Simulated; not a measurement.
# Ca3RuC: a trial structure relaxed, part 2 of 2

Where does Ca3RuC go from the start given, cubic perovskite type (Pm-3m, No. 221)?

DFT PBE, scalar-relativistic, plane waves, PAW.

### Step 4. Relaxing cell and atoms

input.yaml reads:

```yaml
crystal:
  lattice:
    - [4.8827365515, 0.0, 0.0]
    - [0.0, 4.8827365515, 0.0]
    - [0.0, 0.0, 4.8827365515]
  atoms:
    - { symbol: Ca, position: [0.0, 0.5, 0.5] }
    - { symbol: Ca, position: [0.5, 0.0, 0.5] }
    - { symbol: Ca, position: [0.5, 0.5, 0.0] }
    - { symbol: Ru, position: [0.0, 0.0, 0.0] }
    - { symbol: C, position: [0.5, 0.5, 0.5] }
basis:
  ecutwfc: 420
kpoints:
  mp_grid: { grid: [8, 8, 8] }
hamiltonian:
  xc: pbe
scf:
  occupations: { method: gaussian, width: 0.1 }
output:
  forces: true
  stress: true
  eigenvalues: true
relax:
  adjacent_minimum: "off"
  f_tol: 0.01
  max_steps: 80
  cell: { stress_tol: 0.05 }
```

The run is started by

```sh
$ dft run input.yaml --threads 1 --pin off --max-ram 2560MiB --backend cpu --events-out ev --progress --plain --runs-dir out
```

Output, shortened:

```text
Warning: RAYON_NUM_THREADS=1 ignored (pool sized by the plan → 1); use --threads N
[...]
Pseudopotentials: kind: paw
Pseudopotential: Ca, paw, valence charge 10, recommended cutoff 420 eV (normal), Ca.paw
Pseudopotential: Ru, paw, valence charge 16, recommended cutoff 420 eV (normal), Ru.paw
Pseudopotential: C, paw, valence charge 4, recommended cutoff 420 eV (normal), C.paw
Functional definition: PBE
[...]
Crystal: 5 atoms, lattice volume = 116.410 Å³
Basis set: ecut = 420 eV, 2301 PW (Γ), exchange–correlation on 72×72×72 points (8 copies of the dense FFT grid, shifted against one another)
Bands: 30, of which v1, the nominal top of the filled ones, is band 25 counted from 1 (24 counted from 0)
Symmetry: 48 space group operations
Space group: Pm-3m (ITA 221), of the structure as read, at distance tolerance 4.9e-5 Å
k-points: 35 of 512
[...]
--- Stress (GPa, compression-positive) ---
        0.001405       0.000000       0.000000
        0.000000       0.001405       0.000000
        0.000000       0.000000       0.001405
  P = ⅓ Tr σ = 0.0014 GPa (0.014 kbar)
--- Band table (eV; the first three rows and the last of 35) ---
[...]
--- Relaxed structure (3 steps of the walk, 3 accepted, 1 SCFs on fresh bases) ---
  F+E_penalty+E_count = -11576.93654148 eV   max|allowed force component| = 4.628e-30 eV/Å   (the final SCF, on the basis selected at the relaxed cell)
  cell:  # Å, volume = 116.9863 Å³
    - [4.890782767858825, -2.4074124304840444e-34, 9.62964972193618e-35]
    - [-2.4074124304840444e-34, 4.890782767858825, 0.0]
    - [-3.209883240645393e-35, 0.0, 4.890782767858825]
  atoms:
    - { symbol: Ca, position: [1.5998306912699584e-36, 0.5, 0.5] }
    - { symbol: Ca, position: [0.5, -1.5022487231189218e-37, 0.5] }
    - { symbol: Ca, position: [0.5, 0.5, 1.1960622077662576e-48] }
    - { symbol: Ru, position: [-1.6871408735181563e-36, 2.092876426061195e-37, 1.7975625745011381e-37] }
    - { symbol: C, position: [0.5, 0.5, 0.5] }
```

Wall time 23 s (1 thread of Arm Neoverse V2, shared host); peak memory 0.42 GiB.

Relaxation path:

```
step  E - E(step 1) (eV/cell)  largest force component (eV/Å)  pressure (GPa)  volume (Å³)
   1                   0.0000                          0.0000            0.24       116.41
   2                  -0.0002                          0.0000           -0.05       117.11
   3                  -0.0002                          0.0000            0.00       116.99
   4                  -0.0004                          0.0000            0.00       116.99
```

Step 1 is the start. Step 4 repeats the geometry before it on a plane-wave basis chosen anew for that cell, so its energy need not be comparable with the rows above.

|  | before | after | change |
| --- | --- | --- | --- |
| a (Å) | 4.883 | 4.891 | +0.2 % |
| b (Å) | 4.883 | 4.891 | +0.2 % |
| c (Å) | 4.883 | 4.891 | +0.2 % |
| volume (Å³/atom) | 23.28 | 23.40 | +0.5 % |
| shortest distance (Å) | 2.441 | 2.445 | +0.2 % |
| space group (0.01 Å) | Pm-3m | Pm-3m | same |

Forces and stress were held to the start's 48 operations: a distortion of lower symmetry was not tested.

### Step 5. Variant: ecutwfc 22.0 Ry, mp_grid.grid [4, 4, 4]

Edit input.yaml of step 4 so:

```diff
@@ -12,5 +12,5 @@
 basis:
-  ecutwfc: 420
+  ecutwfc: "22.0 Ry"
 kpoints:
-  mp_grid: { grid: [8, 8, 8] }
+  mp_grid: { grid: [4, 4, 4] }
 hamiltonian:
@@ -21,4 +21,4 @@
   forces: true
+  eigenvalues: true
   stress: true
-  eigenvalues: true
 relax:
```

The run is started by

```sh
$ dft run input.yaml --threads 1 --pin off --max-ram 2560MiB --backend cpu --events-out ev --progress --plain --runs-dir out
```

Output, shortened:

```text
Warning: basis.ecutwfc = 299.325248705868 eV is below the records' recommended 420 eV, and the density's cutoff is lower with it unless basis.ecutrho_ratio is high enough to keep the records' density cutoff: compare with a run at a higher cutoff
Warning: RAYON_NUM_THREADS=1 ignored (pool sized by the plan → 1); use --threads N
[...]
[... 5 set-up lines as earlier in the session ...]
[...]
Crystal: 5 atoms, lattice volume = 116.410 Å³
Basis set: ecut = 299.325248705868 eV, 1357 PW (Γ), exchange–correlation on 60×60×60 points (8 copies of the dense FFT grid, shifted against one another)
Bands: 30, of which v1, the nominal top of the filled ones, is band 25 counted from 1 (24 counted from 0)
[... 1 set-up line as earlier in the session ...]
[...]
  atom   4  Ru     0.00000000     0.00000000     0.00000000
  atom   5  C     -0.00000000    -0.00000000     0.00000000
[...]
--- Stress (GPa, compression-positive) ---
        0.024995       0.000000       0.000000
        0.000000       0.024995       0.000000
        0.000000       0.000000       0.024995
  P = ⅓ Tr σ = 0.0250 GPa (0.250 kbar)
--- Band table (eV; the first three rows and the last of 10) ---
[...]
--- Relaxed structure (4 steps of the walk, 4 accepted, 2 SCFs on fresh bases) ---
  F+E_penalty+E_count = -11576.59689629 eV   max|allowed force component| = 9.913e-30 eV/Å   (the final SCF, on the basis selected at the relaxed cell)
  cell:  # Å, volume = 116.8754 Å³
    - [4.889235891354996, -1.4444474582904267e-34, -9.62964972193618e-35]
    - [-1.4444474582904267e-34, 4.889235891354996, -3.209883240645393e-35]
    - [3.209883240645393e-35, -3.209883240645393e-35, 4.889235891354996]
  atoms:
    - { symbol: Ca, position: [2.0492213349217757e-36, 0.5, 0.5] }
    - { symbol: Ca, position: [0.5, -2.259792950968835e-37, 0.5] }
    - { symbol: Ca, position: [0.5, 0.5, 9.244607526230578e-38] }
    - { symbol: Ru, position: [-3.2921074581143266e-36, -1.1042170094576284e-37, -1.5150884554382363e-37] }
    - { symbol: C, position: [0.5, 0.5, 0.5] }
```

It took 7.4 s on 1 thread of Arm Neoverse V2, shared host; peak memory 0.31 GiB.

```csv
run,ending,energy change,pressure (GPa),gap (eV),force (eV/Å),cycles,time
step 4,converged,0,0.0,0.00,0.00,-,23 s
variant,converged,+67.9 meV/atom,0.0,0.00,0.00,-,7.4 s
```

Changing the cutoff and k-point mesh moves the energy by +67.9 meV/atom, and the final volume goes from 116.99 to 116.88 Å³. More than one kind of setting changed, and this run alone doesn't tell their shares apart. The log warns that the cutoff is under what these potentials recommend, so the shift holds truncation error. Cost: 7.4 s against 23 s. The variant is not converged in its settings.

### Step 6. Results

What follows sums up all 2 parts. Changes of volume or cell count from the first structure of part 1.

Formation energies count from the elements, computed with the same settings in runs not shown here.

| quantity | value |
| --- | --- |
| cell | a = 4.891 Å, b = 4.891 Å, c = 4.891 Å, α = 90.00°, β = 90.00°, γ = 90.00° |
| space group | Pm-3m (No. 221) |
| volume | 23.40 Å³/atom |
| gap on the mesh | none (metal) |
| formation energy from the elements | +0.661 eV/atom |

**Reading.** The space group stayed Pm-3m, and from the first guess the volume went from 19.94 to 23.40 Å³/atom. The formation energy of +0.66 eV/atom is positive, so the elements lie lower than this structure; another structure of the compound can lie lower.
